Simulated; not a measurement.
# InW2: a trial structure relaxed, part 2 of 2

Aim: relax InW2 from this start, CuCl2 type (C2/m, No. 12), and see where it ends.

DFT PBE, scalar-relativistic, plane waves, PAW. The steps go on from the part before.

## (4) Full relaxation

Input file input.yaml:

```yaml
crystal:
  lattice:
    - [1.5469532601, 0.8931338811, 6.7732439454]
    - [-1.5469532601, 0.8931338811, 6.7732439454]
    - [0.0, -1.7862677622, 6.7732439454]
  atoms:
    - { symbol: In, position: [0.0, 0.0, 0.0] }
    - { symbol: W, position: [0.7880097124, 0.7880097124, 0.7880097124] }
    - { symbol: W, position: [0.2119902876, 0.2119902876, 0.2119902876] }
basis:
  ecutwfc: 420
kpoints:
  mp_grid: { grid: [18, 18, 18] }
hamiltonian:
  xc: pbe
scf:
  occupations: { method: gaussian, width: 0.1 }
output:
  forces: true
  stress: true
  eigenvalues: true
relax:
  adjacent_minimum: "off"
  f_tol: 0.01
  max_steps: 80
  cell: { stress_tol: 0.05 }
```

The run is started by

```bash
$ dft run input.yaml --threads 1 --pin off --max-ram 2560MiB --backend cpu --events-out ev --progress --plain --runs-dir out
```

Output:

```text
Warning: RAYON_NUM_THREADS=1 ignored (pool sized by the plan → 1); use --threads N
basis.fft_grid_basis auto: the FFT boxes are laid along the combinations [[1, 0, -1], [0, 1, -1], [0, 0, 1]] of the cell's own vectors, 3.094, 3.094 and 7.005 Å long. The dense box has 24×24×48 points. Along the cell's own vectors, as sized, it would have 48×48×48, 4.00 times as many. Of the 12 symmetry operations that the crystal satisfies within crystal.symmetry.tolerance (time reversal apart; of a slab, those that keep its plane) the dense box along the cell's own vectors carries 12, and the one as laid loses 8 of those. basis.fft_grid_basis: typed keeps the cell's own vectors: state it where this run's energies or levels are differenced outside the engine with another run's, or held beside a run that keeps those vectors.
Engine: dft, x86_64-unknown-linux-gnu
Pseudopotentials: kind: paw
Pseudopotential: In, paw, valence charge 13, recommended cutoff 420 eV (normal), In.paw
Pseudopotential: W, paw, valence charge 14, recommended cutoff 420 eV (normal), W.paw
Functional definition: PBE
  parameter kappa = 0.804
  parameter beta = 0.06672455060314922
  exchange = pbe_x(kappa = kappa, mu = beta*pi^2/3)
  correlation = pbe_c(beta = beta)
Crystal: 3 atoms, lattice volume = 56.149 Å³
Basis set: ecut = 420 eV, 1097 PW (Γ), FFT grids on a1−a3, a2−a3, a3, exchange–correlation on 48×48×96 points (8 copies of the dense FFT grid, shifted against one another)
Bands: 25, of which v1, the nominal top of the filled ones, is band 21 counted from 1 (20 counted from 0)
Symmetry: 12 space group operations
Space group: R-3m (ITA 166), of the structure as read, at distance tolerance 3.8e-5 Å
k-points: 580 of 5832
Non-local potential: In, projectors of the file, l = 0: 2, l = 1: 2, l = 2: 2, l = 3: 2
Non-local potential: W, projectors of the file, l = 0: 3, l = 1: 2, l = 2: 2, l = 3: 1
PAW form: soft (Blöchl's): semilocal exchange-correlation on the pseudo side does not see the compensation charge
PAW one-centre angular grid: In, 590 points (default); XC on 64 Gauss nodes
PAW one-centre angular grid: W, 590 points (default); XC on 64 Gauss nodes
Initial density: superposition of atomic densities (neutral atoms: chi_scale 0, normalization atom), corrected by the library's trained network
Initial wavefunctions: pseudopotential atomic-orbital guess
Functional: x = pbe(κ = 0.804, μ = 0.2195149727645171), c = pbe(β = 0.06672455060314922)
SCF iter   1: F=—  HF=-26365.874949 eV  |F-HF|=—  |Δ(HF+E_count)|=         —  Δρ=6.75e-3  dr2=2.30e-2  ethr=1.77e-3  ⟨swp⟩=5.5  Hψ=64633  notcnv=0
preconditioner: auto → Kerker (q_TF=auto, 2.589 Å⁻¹)  [metal: Δε(μ)=0.004 eV  Ē_g=9.849 eV  σ=0.100 eV  W_gap=0.02  n_scr=16 (ndim 8)  ℏωp=24.8 eV  f_vac=0.000  D(μ)=1.72/eV (n_scr^D=4)]
SCF iter   2: F=—  HF=-26365.871829 eV  |F-HF|=—  |Δ(HF+E_count)|=   3.12e-3  Δρ=3.86e-3  dr2=9.77e-3  ethr=5.61e-5  ⟨swp⟩=1.0  Hψ=19178  notcnv=0  defer=2
SCF iter   3: F=—  HF=-26365.869939 eV  |F-HF|=—  |Δ(HF+E_count)|=   1.89e-3  Δρ=5.25e-4  dr2=5.58e-4  ethr=2.38e-5  ⟨swp⟩=2.0  Hψ=18472  notcnv=0  defer=2
SCF iter   4: F=—  HF=-26365.869837 eV  |F-HF|=—  |Δ(HF+E_count)|=   1.03e-4  Δρ=1.24e-4  dr2=1.02e-5  ethr=1.36e-6  ⟨swp⟩=2.0  Hψ=18437  notcnv=0  defer=2
SCF iter   5: F=—  HF=-26365.869843 eV  |F-HF|=—  |Δ(HF+E_count)|=   6.45e-6  Δρ=3.58e-5  dr2=9.21e-7  ethr=2.48e-8  ⟨swp⟩=2.0  Hψ=20921  notcnv=0  defer=2
SCF iter   6: F=-26365.869843 eV  HF=-26365.869843 eV  |F-HF|=8.50e-9  |Δ(HF+E_count)|=   3.97e-8  Δρ=6.79e-6  dr2=2.49e-8  ethr=2.44e-10  ⟨swp⟩=6.9  Hψ=63711  notcnv=0
SCF 1 converged in 6 iterations: F = -26365.869843 eV  dr2 = 2.49e-8
relax step   1: F+E_penalty+E_count = -26365.86984303 eV  Δ(F+E_penalty+E_count) = +0.000e0 eV  max|allowed force component| = 2.466e-1 eV/Å  Δτ_max = 0.0000 Å  P = -0.251 GPa  Ω = 56.149 Å³  (6 SCF iters, dr2 threshold 1.00e-7 eV, accepted)
Crystal: 3 atoms, lattice volume = 56.473 Å³
Initial density: handed on by an earlier stage of this run
Initial wavefunctions: those handed on with the density
iter 1 solved again at ethr=7.90e-6 eV; its pass at ethr=3.10e-3 eV (dr2=3.24e-3 eV) is discarded
SCF iter   1: F=—  HF=-26365.870607 eV  |F-HF|=—  |Δ(HF+E_count)|=         —  Δρ=2.38e-3  dr2=3.32e-3  ethr=7.90e-6  ⟨swp⟩=2.1  Hψ=76416  notcnv=0
preconditioner: auto → Kerker (q_TF=auto, 2.587 Å⁻¹)  [metal: Δε(μ)=0.002 eV  Ē_g=9.816 eV  σ=0.100 eV  W_gap=0.01  n_scr=16 (ndim 8)  ℏωp=24.7 eV  f_vac=0.000  D(μ)=1.81/eV (n_scr^D=10)]
SCF iter   2: F=—  HF=-26365.870292 eV  |F-HF|=—  |Δ(HF+E_count)|=   3.15e-4  Δρ=1.33e-3  dr2=1.20e-3  ethr=7.90e-6  ⟨swp⟩=1.0  Hψ=14500  notcnv=0
SCF iter   3: F=—  HF=-26365.870092 eV  |F-HF|=—  |Δ(HF+E_count)|=   2.00e-4  Δρ=1.47e-4  dr2=3.79e-5  ethr=2.93e-6  ⟨swp⟩=2.0  Hψ=17558  notcnv=0
SCF iter   4: F=—  HF=-26365.870092 eV  |F-HF|=—  |Δ(HF+E_count)|=   3.30e-7  Δρ=5.65e-5  dr2=1.06e-6  ethr=9.25e-8  ⟨swp⟩=2.0  Hψ=17916  notcnv=0
iter 5 did not close the SCF: its close was put off for the readings that it lacked (scf_convergence_deferred on its scf_iter line)
SCF iter   5: F=-26365.870092 eV  HF=-26365.870092 eV  |F-HF|=2.15e-8  |Δ(HF+E_count)|=   6.03e-8  Δρ=1.12e-5  dr2=6.16e-8  ethr=2.58e-9  ⟨swp⟩=2.1  Hψ=21369  notcnv=0
SCF iter   6: F=-26365.870092 eV  HF=-26365.870092 eV  |F-HF|=2.52e-9  |Δ(HF+E_count)|=   1.16e-8  Δρ=3.16e-6  dr2=5.73e-9  ethr=1.50e-10  ⟨swp⟩=2.3  Hψ=50913  notcnv=0
the search or the solves at the SCF's close seem to have found levels that the self-consistency loop had missed (the run counts 2). By its estimate they hold under 1e-12 electrons; where the run keeps them, the occupations were computed again with them
SCF 2 converged in 6 iterations: F = -26365.870092 eV  dr2 = 5.73e-9
relax step   2: F+E_penalty+E_count = -26365.87009182 eV  Δ(F+E_penalty+E_count) = -2.488e-4 eV  max|allowed force component| = 2.330e-1 eV/Å  Δτ_max = 0.0183 Å  P = +0.375 GPa  Ω = 56.473 Å³  energy of the carried Pulay correction = -1.230e-4 eV  (6 SCF iters, dr2 threshold 3.00e-7 eV, accepted)
Crystal: 3 atoms, lattice volume = 56.377 Å³
iter 1 solved again at ethr=1.73e-6 eV; its pass at ethr=3.10e-3 eV (dr2=7.09e-4 eV) is discarded
SCF iter   1: F=—  HF=-26365.872065 eV  |F-HF|=—  |Δ(HF+E_count)|=         —  Δρ=1.12e-3  dr2=7.34e-4  ethr=1.73e-6  ⟨swp⟩=2.0  Hψ=75941  notcnv=0
preconditioner: auto → Kerker (q_TF=auto, 2.587 Å⁻¹)  [metal: Δε(μ)=0.009 eV  Ē_g=9.808 eV  σ=0.100 eV  W_gap=0.05  n_scr=16 (ndim 8)  ℏωp=24.7 eV  f_vac=0.000  D(μ)=1.73/eV (n_scr^D=4)]
SCF iter   2: F=—  HF=-26365.871995 eV  |F-HF|=—  |Δ(HF+E_count)|=   7.02e-5  Δρ=6.25e-4  dr2=2.61e-4  ethr=1.73e-6  ⟨swp⟩=1.0  Hψ=14500  notcnv=0
SCF iter   3: F=—  HF=-26365.871963 eV  |F-HF|=—  |Δ(HF+E_count)|=   3.19e-5  Δρ=7.06e-5  dr2=9.39e-6  ethr=6.37e-7  ⟨swp⟩=2.0  Hψ=17512  notcnv=0
iter 4 did not close the SCF: its close was put off for the readings that it lacked (scf_convergence_deferred on its scf_iter line)
SCF iter   4: F=-26365.871961 eV  HF=-26365.871961 eV  |F-HF|=4.43e-8  |Δ(HF+E_count)|=   2.47e-6  Δρ=2.77e-5  dr2=2.45e-7  ethr=2.29e-8  ⟨swp⟩=2.0  Hψ=17747  notcnv=0
iter 5 did not close the SCF: its close was put off for the readings that it lacked (scf_convergence_deferred on its scf_iter line)
SCF iter   5: F=-26365.871961 eV  HF=-26365.871961 eV  |F-HF|=4.65e-9  |Δ(HF+E_count)|=   1.05e-8  Δρ=5.26e-6  dr2=1.37e-8  ethr=5.97e-10  ⟨swp⟩=2.1  Hψ=18940  notcnv=0
SCF iter   6: F=-26365.871961 eV  HF=-26365.871961 eV  |F-HF|=9.97e-10  |Δ(HF+E_count)|=   2.71e-9  Δρ=1.74e-6  dr2=1.55e-9  ethr=3.35e-11  ⟨swp⟩=1.7  Hψ=44197  notcnv=0
SCF 3 converged in 6 iterations: F = -26365.871961 eV  dr2 = 1.55e-9
relax step   3: F+E_penalty+E_count = -26365.87196083 eV  Δ(F+E_penalty+E_count) = -1.869e-3 eV  max|allowed force component| = 5.988e-3 eV/Å  Δτ_max = 0.0085 Å  P = -0.109 GPa  Ω = 56.377 Å³  energy of the carried Pulay correction = -8.649e-5 eV  (6 SCF iters, dr2 threshold 3.00e-7 eV, accepted)
Crystal: 3 atoms, lattice volume = 56.334 Å³
iter 1 solved again at ethr=8.65e-10 eV; its pass at ethr=3.10e-3 eV (dr2=3.54e-7 eV) is discarded
SCF iter   1: F=—  HF=-26365.871979 eV  |F-HF|=—  |Δ(HF+E_count)|=         —  Δρ=2.42e-5  dr2=2.62e-7  ethr=8.65e-10  ⟨swp⟩=3.0  Hψ=82344  notcnv=0
preconditioner: auto → Kerker (q_TF=auto, 2.588 Å⁻¹)  [metal: Δε(μ)=0.009 eV  Ē_g=9.808 eV  σ=0.100 eV  W_gap=0.05  n_scr=16 (ndim 8)  ℏωp=24.7 eV  f_vac=0.000  D(μ)=1.73/eV (n_scr^D=4)]
SCF iter   2: F=—  HF=-26365.871990 eV  |F-HF|=—  |Δ(HF+E_count)|=   1.04e-5  Δρ=1.46e-5  dr2=1.11e-7  ethr=6.38e-10  ⟨swp⟩=1.0  Hψ=14500  notcnv=0
iter 3 did not close the SCF: its close was put off for the readings that it lacked (scf_convergence_deferred on its scf_iter line)
SCF iter   3: F=-26365.871990 eV  HF=-26365.871990 eV  |F-HF|=2.51e-9  |Δ(HF+E_count)|=   2.20e-9  Δρ=1.60e-6  dr2=3.32e-9  ethr=2.70e-10  ⟨swp⟩=2.0  Hψ=18371  notcnv=0
iter 4 did not close the SCF: its close was put off for the readings that it lacked (scf_convergence_deferred on its scf_iter line)
SCF iter   4: F=-26365.871990 eV  HF=-26365.871990 eV  |F-HF|=8.37e-11  |Δ(HF+E_count)|=  5.89e-10  Δρ=5.35e-7  dr2=1.51e-10  ethr=8.09e-12  ⟨swp⟩=2.1  Hψ=19241  notcnv=0
iter 5 did not close the SCF: its close was put off for the readings that it lacked (scf_convergence_deferred on its scf_iter line)
SCF iter   5: F=-26365.871990 eV  HF=-26365.871990 eV  |F-HF|=7.28e-12  |Δ(HF+E_count)|=  7.28e-12  Δρ=1.10e-7  dr2=9.08e-12  ethr=1.00e-12  ⟨swp⟩=1.1  Hψ=14556  notcnv=0
SCF iter   6: F=-26365.871990 eV  HF=-26365.871990 eV  |F-HF|=7.28e-12  |Δ(HF+E_count)|=  7.28e-12  Δρ=2.36e-8  dr2=8.25e-13  ethr=1.00e-12  ⟨swp⟩=1.0  Hψ=31320  notcnv=0
SCF 4 converged in 6 iterations: F = -26365.871990 eV  dr2 = 8.25e-13
relax step   4: F+E_penalty+E_count = -26365.87198968 eV  Δ(F+E_penalty+E_count) = -2.885e-5 eV  max|allowed force component| = 1.491e-3 eV/Å  Δτ_max = 0.0001 Å  P = +0.014 GPa  Ω = 56.334 Å³  energy of the carried Pulay correction = -7.054e-5 eV  (6 SCF iters, dr2 threshold 3.76e-8 eV, accepted)
Initial wavefunctions: pseudopotential atomic-orbital guess (no wavefunctions were taken with the density)
iter 1 solved again at ethr=7.99e-8 eV; its pass at ethr=3.10e-3 eV (dr2=3.28e-5 eV) is discarded
SCF iter   1: F=—  HF=-26365.872051 eV  |F-HF|=—  |Δ(HF+E_count)|=         —  Δρ=8.23e-6  dr2=5.79e-9  ethr=7.99e-8  ⟨swp⟩=3.5  Hψ=99006  notcnv=0
eigensolver tolerance schedule: the retry pair's looser diagonalisation over-reported the residual by 5656.06 of it (diagonalisation noise at 0.17 of the residual, at the tolerance the schedule requests for it); recorded, not acted on — ethr = c·dr2/N_el stays at c = 1.0e-1
SCF iter   2: F=—  HF=-26365.872062 eV  |F-HF|=—  |Δ(HF+E_count)|=   1.08e-5  Δρ=4.60e-6  dr2=1.73e-9  ethr=1.41e-11  ⟨swp⟩=2.8  Hψ=29582  notcnv=0
SCF iter   3: F=—  HF=-26365.872062 eV  |F-HF|=—  |Δ(HF+E_count)|=   1.65e-9  Δρ=4.71e-7  dr2=5.05e-11  ethr=4.22e-12  ⟨swp⟩=3.0  Hψ=27518  notcnv=0
iter 4 did not close the SCF: its close was put off for the readings that it lacked (scf_convergence_deferred on its scf_iter line)
SCF iter   4: F=-26365.872062 eV  HF=-26365.872062 eV  |F-HF|=1.82e-11  |Δ(HF+E_count)|=  7.28e-12  Δρ=8.08e-8  dr2=4.30e-12  ethr=1.00e-12  ⟨swp⟩=1.0  Hψ=14500  notcnv=0
iter 5 did not close the SCF: its close was put off for the readings that it lacked (scf_convergence_deferred on its scf_iter line)
SCF iter   5: F=-26365.872062 eV  HF=-26365.872062 eV  |F-HF|=3.64e-12  |Δ(HF+E_count)|=    0.00e0  Δρ=1.43e-8  dr2=1.57e-13  ethr=1.00e-12  ⟨swp⟩=1.0  Hψ=14500  notcnv=0
iter 6 did not close the SCF: its close was put off for the readings that it lacked (scf_convergence_deferred on its scf_iter line)
SCF iter   6: F=-26365.872062 eV  HF=-26365.872062 eV  |F-HF|=1.09e-11  |Δ(HF+E_count)|=  1.82e-11  Δρ=2.18e-9  dr2=2.56e-15  ethr=1.00e-12  ⟨swp⟩=1.0  Hψ=14500  notcnv=0
iter 7 did not close the SCF: its close was put off for the readings that it lacked (scf_convergence_deferred on its scf_iter line)
SCF iter   7: F=-26365.872062 eV  HF=-26365.872062 eV  |F-HF|=7.28e-12  |Δ(HF+E_count)|=  3.64e-12  Δρ=4.95e-10  dr2=2.11e-16  ethr=1.00e-12  ⟨swp⟩=1.0  Hψ=14500  notcnv=0
SCF iter   8: F=-26365.872062 eV  HF=-26365.872062 eV  |F-HF|=3.64e-12  |Δ(HF+E_count)|=  7.28e-12  Δρ=1.05e-10  dr2=6.22e-18  ethr=1.00e-12  ⟨swp⟩=2.2  Hψ=35350  notcnv=0
SCF 5 converged in 8 iterations: F = -26365.872062 eV  dr2 = 6.22e-18
relax step   5: F+E_penalty+E_count = -26365.87206176 eV  Δ(F+E_penalty+E_count) = -7.208e-5 eV  max|allowed force component| = 1.469e-3 eV/Å  Δτ_max = 0.0000 Å  P = +0.014 GPa  Ω = 56.334 Å³  stress off target by 3.71e-2 GPa  SCF on the basis re-selected at this cell (its energy is not comparable with the rows above)  (8 SCF iters)
basis re-selected at this cell: Δ(F+E_penalty+E_count) = -7.208e-5 eV, ΔP = +0.000 GPa vs the last step (what re-selecting the basis moved, of the pressure what is left beyond the Pulay correction that the steps carried, after the strain that the cell walked since its last selection, with what the two solves' SCF thresholds leave and, on support functions, any second-order correction that the steps lacked; it is no measure of the basis error at this ecutwfc). This SCF's stress stands 3.71e-2 GPa from its target on what of the cell is left free (relax.cell.stress_tol is 5.00e-2 GPa) and its largest allowed force component is 1.47e-3 eV/Å (relax.f_tol is 1.00e-2 eV/Å): within both
SCF converged after 8 iterations
Free energy (F): -26365.872062 eV
Harris-Foulkes:  -26365.872062 eV  (|F-HF|=3.64e-12)
Internal energy: -26365.863432 eV  (E = F + TS)
E sigma→0 (E₀):  -26365.867747 eV
Entropy (-TS):   -0.008630 eV (-2.877 meV/atom)
Fermi energy:    17.335363 eV
--- Per-component energies (eV) ---
  E_band       = -229.116476
  E_kinetic    = 1142.031400
  E_local      = -2525.270037  (includes V_loc(G=0)·N_el)
  E_nonlocal   = 370.418852
  E_hartree    = 956.521187
  E_xc         = -748.166519
  E_vxc        = -575.716894  (∫ρ·V_xc dr)
  E_paw        = -21280.195107  (= ΣΔE_a)
  E_vpaw       = -553.622073  (= ΣTr[D̂ρ^β])
  E_aug_tail   = -0.000098  (compensation charges beyond the density's cutoff)
  E_ewald      = -4281.203110
  E_smearing   = -0.008630  (= −TS)
  E_closure    = 0.000000  (closes the sum)
  Σ components = -26365.872062   (vs F -26365.872062, Δ=0.00e0)
--- Forces (eV/Å), atoms counted from 1 ---
  atom   1  In     0.00000000     0.00000000     0.00000000
  atom   2  W     -0.00000000     0.00000000    -0.00146947
  atom   3  W      0.00000000    -0.00000000     0.00146947
  max |Σ_I F_I| component: 9.25e-18 eV/Å
--- Stress (GPa, compression-positive) ---
        0.002175       0.000000       0.000000
        0.000000       0.002175      -0.000000
        0.000000      -0.000000       0.037136
  P = ⅓ Tr σ = 0.0138 GPa (0.138 kbar)
--- Band table (eV; the first three rows and the last of 580) ---
  k-point 0: bands = ["-56.4071", "-56.2044", "-21.1910", "-20.5538", "-20.5538", "-20.1756", "-20.1756", "-20.1111", "2.6738", "2.7187", "2.7187", "3.0944", "3.0944", "7.4975", "11.5960", "11.6828", "14.2335", "15.8843", "15.8843", "15.8879", "15.8879", "19.3622", "19.5669", "19.5669", "21.3518"]
  k-point 1: bands = ["-56.4051", "-56.2051", "-21.1885", "-20.5782", "-20.5600", "-20.1833", "-20.1753", "-20.1029", "2.6836", "2.7157", "2.7336", "3.0825", "3.0921", "7.5762", "11.6163", "11.8088", "14.2214", "15.8024", "15.8956", "15.9430", "15.9825", "19.1903", "19.4961", "19.5486", "21.3766"]
  k-point 2: bands = ["-56.3990", "-56.2071", "-21.1818", "-20.6429", "-20.5776", "-20.2047", "-20.1746", "-20.0848", "2.6794", "2.7390", "2.7768", "3.0487", "3.0854", "7.8104", "11.7577", "12.0848", "14.1883", "15.6102", "15.9651", "16.0898", "16.2168", "18.7398", "19.3452", "19.5242", "21.4307"]
  k-point 579: bands = ["-56.4071", "-56.2044", "-21.1900", "-20.5537", "-20.5537", "-20.1757", "-20.1757", "-20.1123", "2.6763", "2.7190", "2.7190", "3.0941", "3.0941", "8.0961", "9.4934", "12.4728", "15.8356", "15.8763", "15.8763", "15.9339", "15.9339", "19.4250", "19.4250", "19.6838", "21.3441"]
--- Relaxed structure (4 steps of the walk, 4 accepted, 1 SCFs on fresh bases) ---
  F+E_penalty+E_count = -26365.87206176 eV   max|allowed force component| = 1.469e-3 eV/Å   (the final SCF, on the basis selected at the relaxed cell)
  cell:  # Å, volume = 56.3345 Å³
    - [1.547997381133428, 0.8937367047022203, 6.78645812960313]
    - [-1.547997381133428, 0.8937367047022203, 6.78645812960313]
    - [-4.326120315981053e-33, -1.7874734094044407, 6.78645812960313]
  atoms:
    - { symbol: In, position: [8.537137645125572e-20, 8.537137645125675e-20, 8.537137645125625e-20] }
    - { symbol: W, position: [0.788483353995226, 0.788483353995226, 0.788483353995226] }
    - { symbol: W, position: [0.2115166460047738, 0.2115166460047738, 0.2115166460047738] }
```

Wall time 1.7 min (1 thread of Intel Xeon 6975P-C (Granite Rapids), shared host); peak memory 0.89 GiB.

The steps of the relaxation:

| step | energy from step 1 (eV/cell) | largest force component (eV/Å) | pressure (GPa) | volume (Å³) |
| --- | --- | --- | --- | --- |
| 1 | 0.0000 | 0.2466 | -0.25 | 56.15 |
| 2 | -0.0002 | 0.2330 | 0.38 | 56.47 |
| 3 | -0.0021 | 0.0060 | -0.11 | 56.38 |
| 4 | -0.0021 | 0.0015 | 0.01 | 56.33 |
| 5 | -0.0022 | 0.0015 | 0.01 | 56.33 |

Step 1 is the start. Step 5 repeats the geometry before it on a plane-wave basis chosen anew for that cell, so its energy need not be comparable with the rows above.

Lengths and angles in the start's conventional setting:

|  | before | after | change |
| --- | --- | --- | --- |
| a (Å) | 3.094 | 3.096 | +0.1 % |
| b (Å) | 3.094 | 3.096 | +0.1 % |
| c (Å) | 20.320 | 20.359 | +0.2 % |
| volume (Å³/atom) | 18.72 | 18.78 | +0.3 % |
| shortest distance (Å) | 2.566 | 2.555 | -0.4 % |
| space group (0.01 Å) | R-3m | R-3m | same |

Forces and stress were held to the start's 12 operations: a distortion of lower symmetry was not tested.

## (5) Results

The summary covers parts 1 to 2. Changes of volume or cell count from the first structure of part 1.

Formation energies count from the elements, computed with the same settings in runs not shown here.

| quantity | value |
| --- | --- |
| cell (conventional) | a = 3.096 Å, b = 3.096 Å, c = 20.359 Å, α = 90.00°, β = 90.00°, γ = 120.00° |
| space group | R-3m (No. 166) |
| volume | 18.78 Å³/atom |
| gap on the mesh | none (metal) |
| formation energy from the elements | +0.542 eV/atom |

**Reading.** The structure ended in another space group than at the start: C2/m to R-3m. The formation energy of +0.54 eV/atom is positive, so the elements lie lower than this structure; another structure of the compound can lie lower. The runs treat W without spin-orbit coupling. Where forces pass 15 eV/Å atoms stand far too close, the PAW spheres overlap strongly and those numbers are rough.
